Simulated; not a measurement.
# SnGeTe3: one candidate of a structure search, part 3 of 4

Where does this trial cell of SnGeTe3 go when cell and atoms are let free?

DFT PBE, scalar-relativistic, plane waves, PAW. Earlier steps stand in the parts before.

## 4. Full relaxation

The end of the coarse run is made exact in the group found at a tolerance of 0.06 Å and reduced to its primitive cell.

The input, input.yaml:

```yaml
crystal:
  lattice:
    - [2.9842147385, -5.436146422, 0.0]
    - [2.9842147385, 5.436146422, 0.0]
    - [0.0, 0.0, 5.980120592]
  atoms:
    - { symbol: Sn, position: [0.0, 0.0, 0.0] }
    - { symbol: Ge, position: [0.5, 0.5, 0.5] }
    - { symbol: Te, position: [0.0, 0.0, 0.5] }
    - { symbol: Te, position: [0.0, 0.5, 0.0] }
    - { symbol: Te, position: [0.5, 0.0, 0.0] }
basis:
  ecutwfc: 420
kpoints:
  mp_grid: { grid: [8, 8, 6] }
hamiltonian:
  xc: pbe
scf:
  occupations: { method: gaussian, width: 0.1 }
output:
  forces: true
  stress: true
  eigenvalues: true
  write_density: true
  write_potential: true
  elf: true
  volumetric_format: npy
relax:
  adjacent_minimum: "off"
  f_tol: 0.01
  max_steps: 80
  cell: { stress_tol: 0.05 }
```

Launch:

```bash
$ dft run input.yaml --threads 1 --pin off --max-ram 2560MiB --backend cpu --events-out ev --progress --plain --runs-dir out
```

Standard output:

```text
Warning: RAYON_NUM_THREADS=1 ignored (pool sized by the plan → 1); use --threads N
Engine: dft, x86_64-unknown-linux-gnu
Pseudopotentials: kind: paw
Pseudopotential: Sn, paw, valence charge 14, recommended cutoff 420 eV (normal), Sn.paw
Pseudopotential: Ge, paw, valence charge 14, recommended cutoff 420 eV (normal), Ge.paw
Pseudopotential: Te, paw, valence charge 16, recommended cutoff 420 eV (normal), Te.paw
Functional definition: PBE
  parameter kappa = 0.804
  parameter beta = 0.06672455060314922
  exchange = pbe_x(kappa = kappa, mu = beta*pi^2/3)
  correlation = pbe_c(beta = beta)
Crystal: 5 atoms, lattice volume = 194.027 Å³
Basis set: ecut = 420 eV, 3777 PW (Γ), exchange–correlation on 90×90×80 points (8 copies of the dense FFT grid, shifted against one another)
Bands: 46, of which v1, the nominal top of the filled ones, is band 38 counted from 1 (37 counted from 0)
Symmetry: 8 space group operations
Space group: Cmmm (ITA 65), of the structure as read, at distance tolerance 5.8e-5 Å
k-points: 84 of 384
Non-local potential: Sn, projectors of the file, l = 0: 2, l = 1: 2, l = 2: 2, l = 3: 2
Non-local potential: Ge, projectors of the file, l = 0: 2, l = 1: 2, l = 2: 3, l = 3: 1
Non-local potential: Te, projectors of the file, l = 0: 2, l = 1: 2, l = 2: 2, l = 3: 2
PAW form: soft (Blöchl's): semilocal exchange-correlation on the pseudo side does not see the compensation charge
PAW one-centre angular grid: Sn, 590 points (default); XC on 64 Gauss nodes
PAW one-centre angular grid: Ge, 590 points (default); XC on 64 Gauss nodes
PAW one-centre angular grid: Te, 590 points (default); XC on 64 Gauss nodes
Initial density: superposition of atomic densities (neutral atoms: chi_scale 0, normalization atom), corrected by the library's trained network
Initial wavefunctions: pseudopotential atomic-orbital guess
Functional: x = pbe(κ = 0.804, μ = 0.2195149727645171), c = pbe(β = 0.06672455060314922)
SCF iter   1: F=—  HF=-31257.233524 eV  |F-HF|=—  |Δ(HF+E_count)|=         —  Δρ=1.84e-3  dr2=1.09e-2  ethr=1.77e-3  ⟨swp⟩=7.2  Hψ=15678  notcnv=0  defer=5
preconditioner: auto → LDOS  [metal: Δε(μ)=0.026 eV  Ē_g=7.671 eV  σ=0.100 eV  W_gap=0.14  n_scr=38 (ndim 8)  ℏωp=13.6 eV  f_vac=0.111  D(μ)=1.95/eV (n_scr^D=8)  β→1.0]
SCF iter   2: F=—  HF=-31257.234064 eV  |F-HF|=—  |Δ(HF+E_count)|=   5.40e-4  Δρ=1.26e-3  dr2=7.64e-3  ethr=1.43e-5  ⟨swp⟩=2.1  Hψ=7865  notcnv=0  defer=61
SCF iter   3: F=—  HF=-31257.232046 eV  |F-HF|=—  |Δ(HF+E_count)|=   2.02e-3  Δρ=3.54e-4  dr2=8.57e-4  ethr=1.01e-5  ⟨swp⟩=2.0  Hψ=5605  notcnv=0  defer=61
SCF iter   4: F=—  HF=-31257.231949 eV  |F-HF|=—  |Δ(HF+E_count)|=   9.73e-5  Δρ=1.12e-4  dr2=5.91e-5  ethr=1.13e-6  ⟨swp⟩=2.0  Hψ=5584  notcnv=0  defer=61
SCF iter   5: F=—  HF=-31257.231923 eV  |F-HF|=—  |Δ(HF+E_count)|=   2.57e-5  Δρ=3.60e-5  dr2=2.93e-6  ethr=7.78e-8  ⟨swp⟩=2.0  Hψ=4415  notcnv=0  defer=61
SCF iter   6: F=—  HF=-31257.231927 eV  |F-HF|=—  |Δ(HF+E_count)|=   3.31e-6  Δρ=1.26e-5  dr2=5.21e-7  ethr=3.86e-9  ⟨swp⟩=2.0  Hψ=5615  notcnv=0  defer=60
SCF iter   7: F=-31257.231927 eV  HF=-31257.231927 eV  |F-HF|=1.39e-8  |Δ(HF+E_count)|=   1.81e-7  Δρ=3.36e-6  dr2=2.33e-8  ethr=1.32e-10  ⟨swp⟩=16.1  Hψ=29747  notcnv=0
SCF 1 converged in 7 iterations: F = -31257.231927 eV  dr2 = 2.33e-8
relax step   1: F+E_penalty+E_count = -31257.23192674 eV  Δ(F+E_penalty+E_count) = +0.000e0 eV  max|allowed force component| = 6.895e-29 eV/Å  Δτ_max = 0.0000 Å  P = -0.416 GPa  Ω = 194.027 Å³  (7 SCF iters, dr2 threshold 1.00e-7 eV, accepted)
Crystal: 5 atoms, lattice volume = 193.621 Å³
Basis set: ecut = 420 eV, 3763 PW (Γ), exchange–correlation on 90×90×80 points (8 copies of the dense FFT grid, shifted against one another)
Initial density: handed on by an earlier stage of this run
Initial wavefunctions: those handed on with the density
iter 1 solved again at ethr=5.67e-6 eV; its pass at ethr=3.10e-3 eV (dr2=4.31e-3 eV) is discarded
SCF iter   1: F=—  HF=-31257.265131 eV  |F-HF|=—  |Δ(HF+E_count)|=         —  Δρ=1.07e-3  dr2=4.80e-3  ethr=5.67e-6  ⟨swp⟩=2.1  Hψ=19258  notcnv=0
preconditioner: auto → LDOS  [metal: Δε(μ)=0.009 eV  Ē_g=7.741 eV  σ=0.100 eV  W_gap=0.05  n_scr=38 (ndim 8)  ℏωp=13.6 eV  f_vac=0.111  D(μ)=2.14/eV (n_scr^D=8)  β→1.0]
SCF iter   2: F=—  HF=-31257.264604 eV  |F-HF|=—  |Δ(HF+E_count)|=   5.27e-4  Δρ=7.42e-4  dr2=3.68e-3  ethr=5.67e-6  ⟨swp⟩=2.0  Hψ=4970  notcnv=0
SCF iter   3: F=—  HF=-31257.263924 eV  |F-HF|=—  |Δ(HF+E_count)|=   6.80e-4  Δρ=1.59e-4  dr2=1.72e-4  ethr=4.84e-6  ⟨swp⟩=2.0  Hψ=4584  notcnv=0
SCF iter   4: F=—  HF=-31257.263868 eV  |F-HF|=—  |Δ(HF+E_count)|=   5.61e-5  Δρ=3.84e-5  dr2=5.33e-6  ethr=2.27e-7  ⟨swp⟩=2.0  Hψ=4700  notcnv=0
SCF iter   5: F=—  HF=-31257.263868 eV  |F-HF|=—  |Δ(HF+E_count)|=   1.47e-7  Δρ=1.50e-5  dr2=5.48e-7  ethr=7.01e-9  ⟨swp⟩=2.0  Hψ=5796  notcnv=0
SCF iter   6: F=-31257.263868 eV  HF=-31257.263868 eV  |F-HF|=1.56e-9  |Δ(HF+E_count)|=   3.76e-7  Δρ=4.73e-6  dr2=3.03e-8  ethr=6.58e-10  ⟨swp⟩=12.0  Hψ=28188  notcnv=0
SCF 2 converged in 6 iterations: F = -31257.263868 eV  dr2 = 3.03e-8
relax step   2: F+E_penalty+E_count = -31257.26386828 eV  Δ(F+E_penalty+E_count) = -3.194e-2 eV  max|allowed force component| = 5.056e-29 eV/Å  Δτ_max = 0.0000 Å  P = +0.146 GPa  Ω = 193.621 Å³  energy of the carried Pulay correction = +5.327e-5 eV  (6 SCF iters, dr2 threshold 5.00e-7 eV, accepted)
Crystal: 5 atoms, lattice volume = 196.900 Å³
Basis set: ecut = 420 eV, 3823 PW (Γ), exchange–correlation on 90×90×80 points (8 copies of the dense FFT grid, shifted against one another)
iter 1 solved again at ethr=1.74e-6 eV; its pass at ethr=3.10e-3 eV (dr2=1.32e-3 eV) is discarded
SCF iter   1: F=—  HF=-31257.268214 eV  |F-HF|=—  |Δ(HF+E_count)|=         —  Δρ=5.64e-4  dr2=1.37e-3  ethr=1.74e-6  ⟨swp⟩=2.2  Hψ=21431  notcnv=0
preconditioner: auto → LDOS  [metal: Δε(μ)=0.005 eV  Ē_g=7.707 eV  σ=0.100 eV  W_gap=0.03  n_scr=38 (ndim 8)  ℏωp=13.5 eV  f_vac=0.116  D(μ)=2.26/eV (n_scr^D=8)  β→1.0]
SCF iter   2: F=—  HF=-31257.268076 eV  |F-HF|=—  |Δ(HF+E_count)|=   1.38e-4  Δρ=2.32e-4  dr2=4.36e-4  ethr=1.74e-6  ⟨swp⟩=2.0  Hψ=4957  notcnv=0
SCF iter   3: F=—  HF=-31257.267966 eV  |F-HF|=—  |Δ(HF+E_count)|=   1.09e-4  Δρ=5.94e-5  dr2=1.83e-5  ethr=5.74e-7  ⟨swp⟩=2.0  Hψ=4883  notcnv=0
SCF iter   4: F=—  HF=-31257.267965 eV  |F-HF|=—  |Δ(HF+E_count)|=   1.85e-6  Δρ=1.61e-5  dr2=8.38e-7  ethr=2.41e-8  ⟨swp⟩=2.2  Hψ=5889  notcnv=0
SCF iter   5: F=-31257.267965 eV  HF=-31257.267965 eV  |F-HF|=7.34e-8  |Δ(HF+E_count)|=   1.18e-7  Δρ=6.68e-6  dr2=1.32e-7  ethr=6.58e-10  ⟨swp⟩=12.6  Hψ=28816  notcnv=0
SCF 3 converged in 5 iterations: F = -31257.267965 eV  dr2 = 1.32e-7
relax step   3: F+E_penalty+E_count = -31257.26796464 eV  Δ(F+E_penalty+E_count) = -4.096e-3 eV  max|allowed force component| = 4.102e-30 eV/Å  Δτ_max = 0.0000 Å  P = -0.064 GPa  Ω = 196.900 Å³  energy of the carried Pulay correction = -3.802e-4 eV  (5 SCF iters, dr2 threshold 5.00e-7 eV, accepted)
Crystal: 5 atoms, lattice volume = 196.217 Å³
Basis set: ecut = 420 eV, 3815 PW (Γ), exchange–correlation on 90×90×80 points (8 copies of the dense FFT grid, shifted against one another)
iter 1 solved again at ethr=4.74e-8 eV; its pass at ethr=3.10e-3 eV (dr2=3.60e-5 eV) is discarded
SCF iter   1: F=—  HF=-31257.268238 eV  |F-HF|=—  |Δ(HF+E_count)|=         —  Δρ=7.92e-5  dr2=2.77e-5  ethr=4.74e-8  ⟨swp⟩=3.0  Hψ=18888  notcnv=0
preconditioner: auto → LDOS  [metal: Δε(μ)=0.003 eV  Ē_g=7.716 eV  σ=0.100 eV  W_gap=0.02  n_scr=38 (ndim 8)  ℏωp=13.5 eV  f_vac=0.116  D(μ)=2.21/eV (n_scr^D=8)  β→1.0]
SCF iter   2: F=—  HF=-31257.268211 eV  |F-HF|=—  |Δ(HF+E_count)|=   2.71e-5  Δρ=4.69e-5  dr2=1.82e-5  ethr=3.65e-8  ⟨swp⟩=2.2  Hψ=4993  notcnv=0
SCF iter   3: F=—  HF=-31257.268206 eV  |F-HF|=—  |Δ(HF+E_count)|=   4.97e-6  Δρ=1.05e-5  dr2=3.29e-7  ethr=2.40e-8  ⟨swp⟩=2.0  Hψ=4743  notcnv=0
SCF iter   4: F=—  HF=-31257.268206 eV  |F-HF|=—  |Δ(HF+E_count)|=   4.15e-8  Δρ=4.26e-6  dr2=1.13e-7  ethr=4.34e-10  ⟨swp⟩=2.0  Hψ=5394  notcnv=0
SCF iter   5: F=-31257.268206 eV  HF=-31257.268206 eV  |F-HF|=1.43e-9  |Δ(HF+E_count)|=   2.21e-8  Δρ=9.78e-7  dr2=3.17e-9  ethr=3.68e-11  ⟨swp⟩=7.9  Hψ=24374  notcnv=0
SCF 4 converged in 5 iterations: F = -31257.268206 eV  dr2 = 3.17e-9
relax step   4: F+E_penalty+E_count = -31257.26820575 eV  Δ(F+E_penalty+E_count) = -2.411e-4 eV  max|allowed force component| = 5.009e-30 eV/Å  Δτ_max = 0.0000 Å  P = +0.010 GPa  Ω = 196.217 Å³  energy of the carried Pulay correction = -2.898e-4 eV  (5 SCF iters, dr2 threshold 2.80e-8 eV, accepted)
Basis set: ecut = 420 eV, 3815 PW (Γ), exchange–correlation on 90×90×90 points (8 copies of the dense FFT grid, shifted against one another)
Initial wavefunctions: pseudopotential atomic-orbital guess (no wavefunctions were taken with the density)
iter 1 solved again at ethr=3.66e-7 eV; its pass at ethr=3.10e-3 eV (dr2=2.79e-4 eV) is discarded
SCF iter   1: F=—  HF=-31257.254973 eV  |F-HF|=—  |Δ(HF+E_count)|=         —  Δρ=3.76e-4  dr2=2.23e-5  ethr=3.66e-7  ⟨swp⟩=3.3  Hψ=25099  notcnv=0
preconditioner: auto → LDOS  [metal: Δε(μ)=0.003 eV  Ē_g=7.718 eV  σ=0.100 eV  W_gap=0.02  n_scr=38 (ndim 8)  ℏωp=13.5 eV  f_vac=0.116  D(μ)=2.21/eV (n_scr^D=8)  β→1.0]
SCF iter   2: F=—  HF=-31257.268509 eV  |F-HF|=—  |Δ(HF+E_count)|=   1.35e-2  Δρ=6.93e-5  dr2=4.43e-5  ethr=2.93e-8  ⟨swp⟩=2.9  Hψ=6154  notcnv=0
SCF iter   3: F=—  HF=-31257.268505 eV  |F-HF|=—  |Δ(HF+E_count)|=   3.60e-6  Δρ=1.98e-5  dr2=2.13e-6  ethr=2.93e-8  ⟨swp⟩=2.0  Hψ=4619  notcnv=0
SCF iter   4: F=—  HF=-31257.268502 eV  |F-HF|=—  |Δ(HF+E_count)|=   3.39e-6  Δρ=1.30e-5  dr2=1.25e-6  ethr=2.80e-9  ⟨swp⟩=2.0  Hψ=4937  notcnv=0
SCF iter   5: F=—  HF=-31257.268504 eV  |F-HF|=—  |Δ(HF+E_count)|=   1.74e-6  Δρ=3.35e-6  dr2=8.47e-8  ethr=1.65e-9  ⟨swp⟩=2.0  Hψ=4681  notcnv=0
SCF iter   6: F=—  HF=-31257.268504 eV  |F-HF|=—  |Δ(HF+E_count)|=   5.86e-9  Δρ=5.31e-7  dr2=1.04e-9  ethr=1.11e-10  ⟨swp⟩=2.0  Hψ=4955  notcnv=0
SCF iter   7: F=—  HF=-31257.268504 eV  |F-HF|=—  |Δ(HF+E_count)|=   1.35e-9  Δρ=1.65e-7  dr2=8.16e-11  ethr=1.36e-12  ⟨swp⟩=2.0  Hψ=5527  notcnv=0
SCF iter   8: F=-31257.268504 eV  HF=-31257.268504 eV  |F-HF|=1.09e-11  |Δ(HF+E_count)|=  2.18e-11  Δρ=5.36e-8  dr2=9.18e-12  ethr=1.00e-12  ⟨swp⟩=8.0  Hψ=18679  notcnv=0
SCF 5 converged in 8 iterations: F = -31257.268504 eV  dr2 = 9.18e-12
relax step   5: F+E_penalty+E_count = -31257.26850365 eV  Δ(F+E_penalty+E_count) = -2.979e-4 eV  max|allowed force component| = 9.624e-30 eV/Å  Δτ_max = 0.0000 Å  P = +0.010 GPa  Ω = 196.217 Å³  stress off target by 2.56e-2 GPa  SCF on the basis re-selected at this cell (its energy is not comparable with the rows above)  (8 SCF iters)
basis re-selected at this cell: Δ(F+E_penalty+E_count) = -2.979e-4 eV, ΔP = -0.001 GPa vs the last step (what re-selecting the basis moved, of the pressure what is left beyond the Pulay correction that the steps carried, after the strain that the cell walked since its last selection, with what the two solves' SCF thresholds leave and, on support functions, any second-order correction that the steps lacked; it is no measure of the basis error at this ecutwfc). The dense FFT grid was sized anew with the basis: this SCF ran on 45×45×45 points, the steps before it on 45×45×40, so part of this shift can come from that change (see relax.cell in the input reference). This SCF's stress stands 2.56e-2 GPa from its target on what of the cell is left free (relax.cell.stress_tol is 5.00e-2 GPa) and its largest allowed force component is 9.62e-30 eV/Å (relax.f_tol is 1.00e-2 eV/Å): within both
SCF converged after 8 iterations
Free energy (F): -31257.268504 eV
Harris-Foulkes:  -31257.268504 eV  (|F-HF|=1.09e-11)
Internal energy: -31257.257437 eV  (E = F + TS)
E sigma→0 (E₀):  -31257.262970 eV
Entropy (-TS):   -0.011067 eV (-2.213 meV/atom)
Fermi energy:    5.817252 eV
--- Per-component energies (eV) ---
  E_band       = -1255.058337
  E_kinetic    = 831.739355
  E_local      = -8720.885907  (includes V_loc(G=0)·N_el)
  E_nonlocal   = -551.009427
  E_hartree    = 4722.609927
  E_xc         = -827.637375
  E_vxc        = -467.734356  (∫ρ·V_xc dr)
  E_paw        = -20134.331384  (= ΣΔE_a)
  E_vpaw       = -1792.387775  (= ΣTr[D̂ρ^β])
  E_aug_tail   = -0.000263  (compensation charges beyond the density's cutoff)
  E_ewald      = -6577.742363
  E_smearing   = -0.011067  (= −TS)
  E_closure    = -0.000000  (closes the sum)
  Σ components = -31257.268504   (vs F -31257.268504, Δ=0.00e0)
--- Forces (eV/Å), atoms counted from 1 ---
  atom   1  Sn     0.00000000     0.00000000     0.00000000
  atom   2  Ge     0.00000000    -0.00000000     0.00000000
  atom   3  Te     0.00000000     0.00000000     0.00000000
  atom   4  Te     0.00000000    -0.00000000     0.00000000
  atom   5  Te     0.00000000     0.00000000     0.00000000
  max |Σ_I F_I| component: 1.50e-29 eV/Å
--- Stress (GPa, compression-positive) ---
        0.007537       0.000000      -0.000000
        0.000000       0.025628      -0.000000
       -0.000000      -0.000000      -0.004180
  P = ⅓ Tr σ = 0.0097 GPa (0.097 kbar)
--- Band table (eV; the first three rows and the last of 84) ---
  k-point 0: bands = ["-31.0242", "-30.9477", "-30.9007", "-30.8691", "-30.8683", "-30.8225", "-30.7470", "-30.7432", "-30.7426", "-30.7309", "-30.7113", "-30.7002", "-30.6237", "-30.5989", "-30.5851", "-19.8196", "-19.8179", "-19.7515", "-19.7392", "-19.7277", "-15.7257", "-15.7083", "-15.7027", "-15.6925", "-15.6921", "-6.5908", "-5.1265", "-3.1568", "-1.4548", "0.2112", "0.2817", "1.5730", "1.7853", "2.0596", "3.9992", "4.2024", "4.6216", "5.9522", "6.4994", "6.8285", "9.2256", "9.5010", "10.0736", "10.0943", "10.3758", "10.8813"]
  k-point 1: bands = ["-31.0242", "-30.9477", "-30.9007", "-30.8691", "-30.8683", "-30.8225", "-30.7470", "-30.7432", "-30.7426", "-30.7309", "-30.7113", "-30.7002", "-30.6237", "-30.5989", "-30.5851", "-19.8196", "-19.8179", "-19.7515", "-19.7392", "-19.7277", "-15.7257", "-15.7083", "-15.7026", "-15.6926", "-15.6922", "-6.5625", "-5.1619", "-3.1555", "-1.4438", "-0.1275", "0.2213", "1.8396", "2.0924", "2.1614", "3.8780", "4.2842", "4.4959", "5.8996", "6.3084", "6.7652", "9.5520", "9.8690", "9.9395", "10.3802", "10.5858", "10.6402"]
  k-point 2: bands = ["-31.0242", "-30.9477", "-30.9007", "-30.8691", "-30.8683", "-30.8225", "-30.7470", "-30.7432", "-30.7426", "-30.7309", "-30.7112", "-30.7002", "-30.6237", "-30.5989", "-30.5850", "-19.8196", "-19.8179", "-19.7515", "-19.7392", "-19.7277", "-15.7256", "-15.7083", "-15.7026", "-15.6928", "-15.6924", "-6.5008", "-5.2391", "-3.1527", "-1.4055", "-0.6153", "0.2417", "1.9664", "2.1656", "2.9466", "3.6259", "4.2530", "4.6441", "5.8006", "6.1137", "6.6463", "8.7155", "9.8543", "10.2567", "10.7384", "10.7760", "11.0541"]
  k-point 83: bands = ["-31.0242", "-30.9475", "-30.9006", "-30.8691", "-30.8683", "-30.8225", "-30.7470", "-30.7431", "-30.7426", "-30.7309", "-30.7111", "-30.7002", "-30.6237", "-30.5989", "-30.5850", "-19.8196", "-19.8179", "-19.7514", "-19.7392", "-19.7277", "-15.7250", "-15.7083", "-15.7028", "-15.6932", "-15.6926", "-6.2957", "-5.2532", "-3.2728", "-2.3622", "-1.3833", "1.0038", "1.9619", "2.4509", "4.3368", "5.2032", "5.2741", "5.5576", "6.0064", "6.5853", "6.6843", "6.7310", "7.0623", "7.4788", "10.7986", "10.9272", "10.9662"]
--- Relaxed structure (4 steps of the walk, 4 accepted, 1 SCFs on fresh bases) ---
  F+E_penalty+E_count = -31257.26850365 eV   max|allowed force component| = 9.624e-30 eV/Å   (the final SCF, on the basis selected at the relaxed cell)
  cell:  # Å, volume = 196.2167 Å³
    - [2.922186955363964, -5.464914729779068, -1.7642004318044475e-33]
    - [2.922186955363964, 5.464914729779068, 2.7569739220465706e-33]
    - [9.947181607937478e-34, 2.4867954019843695e-33, 6.143480349280751]
  atoms:
    - { symbol: Sn, position: [-1.8949642582428084e-34, -1.7776082776355824e-34, 4.118046071574423e-84] }
    - { symbol: Ge, position: [0.5, 0.5, 0.5] }
    - { symbol: Te, position: [1.167562292381314e-34, 3.4438254634044865e-34, 0.5] }
    - { symbol: Te, position: [1.286219530923236e-68, 0.5, -4.276423536147513e-50] }
    - { symbol: Te, position: [0.5, 5.710656148533489e-68, 2.1382117680737565e-50] }
```

Wall time 6.9 min (1 thread of Intel Xeon at 2.50GHz (Skylake/Cascade Lake), shared host); peak memory 0.86 GiB.

The steps of the relaxation:

| step | E - E(step 1) (eV/cell) | largest force component (eV/Å) | pressure (GPa) | volume (Å³) |
| --- | --- | --- | --- | --- |
| 1 | 0.0000 | 0.0000 | -0.42 | 194.03 |
| 2 | -0.0319 | 0.0000 | 0.15 | 193.62 |
| 3 | -0.0360 | 0.0000 | -0.06 | 196.90 |
| 4 | -0.0363 | 0.0000 | 0.01 | 196.22 |
| 5 | -0.0366 | 0.0000 | 0.01 | 196.22 |

Step 1 is the start. Step 5 repeats the geometry before it on a plane-wave basis chosen anew for that cell, so its energy need not be comparable with the rows above.

Lengths and angles in the start's conventional setting:

|  | before | after | change |
| --- | --- | --- | --- |
| a (Å) | 5.968 | 5.844 | -2.1 % |
| b (Å) | 10.872 | 10.930 | +0.5 % |
| c (Å) | 5.980 | 6.143 | +2.7 % |
| volume (Å³/atom) | 38.81 | 39.24 | +1.1 % |
| shortest distance (Å) | 2.984 | 2.922 | -2.1 % |
| space group (0.01 Å) | Cmmm | Cmmm | same |

Forces and stress were held to the start's 8 operations: a distortion of lower symmetry was not tested.

Axes a, b and c in the maps are those of this run's conventional cell (a, b, c = 5.844, 10.930, 6.143 Å).

Density in a lattice plane of the grid's cell (edges 5.84 and 6.14 Å, at 0.000 of the third edge), which holds Sn and Ge and Te.

Values in e/Å³, 12 rows by 12 columns:
```
 5.31  2.15  0.33  0.09  0.03  0.01  0.01  0.01  0.03  0.09  0.33  2.15
 0.48  0.32  0.13  0.05  0.02  0.02  0.05  0.02  0.02  0.05  0.13  0.32
 0.25  0.20  0.10  0.05  0.04  0.06  0.07  0.06  0.04  0.05  0.10  0.20
 0.56  0.42  0.20  0.10  0.11  0.21  0.27  0.21  0.11  0.10  0.20  0.42
 6.36  2.37  0.46  0.22  0.29  1.38  5.45  1.38  0.29  0.22  0.46  2.37
17.54  6.98  0.65  0.29  0.43  6.64 45.19  6.64  0.43  0.29  0.65  6.98
 6.36  2.37  0.46  0.22  0.29  1.38  5.45  1.38  0.29  0.22  0.46  2.37
 0.56  0.42  0.20  0.10  0.11  0.21  0.27  0.21  0.11  0.10  0.20  0.42
 0.25  0.20  0.10  0.05  0.04  0.06  0.07  0.06  0.04  0.05  0.10  0.20
 0.48  0.32  0.13  0.05  0.02  0.02  0.05  0.02  0.02  0.05  0.13  0.32
 5.31  2.15  0.33  0.09  0.03  0.01  0.01  0.01  0.03  0.09  0.33  2.15
16.52  5.82  0.55  0.11  0.03  0.01 -0.02  0.01  0.03  0.11  0.55  5.82
```
Columns run along the first of these edges and rows up along the second, over one cell in 12 and 12 even steps from the bottom left corner. Atoms in the plane (fractional): Sn at (0.00, 0.00), Ge at (0.50, 0.50), Te at (1.00, 0.50).

ELF in the same plane.

Ten even steps from '0' (0.00) to '9' (0.60):
```
0035665200000002566530
2355553100000001355553
5555542100000001245555
5555321001222100123555
8765321124666421123567
9998642358999853246899
8889864578777875468988
4578986777545777689875
0147997774101477799741
0027898773000377898720
0147997774101477799741
4578986777545777689875
8889864578777875468988
9998642358999853246899
8765321124666421123567
5555321001222100123555
5555542100000001245555
2355553100000001355553
0035665200000002566530
0015665210000012566510
```
Columns run along the first of these edges and rows up along the second, over one cell in 22 and 20 even steps from the bottom left corner. Atoms in the plane (fractional): Sn at (0.00, 0.00), Ge at (0.50, 0.50), Te at (1.00, 0.50).

Both are smooth fields of the valence electrons: close to the nuclei they are not physical.

Maxima of ELF outside the ion cores: 0.80 beside Te, off the lines to its neighbours, 1.4 Å from Te; 0.56 beside Ge, off the lines to its neighbours, 1.2 Å from Ge.

(Continued in part 4 of 4.)
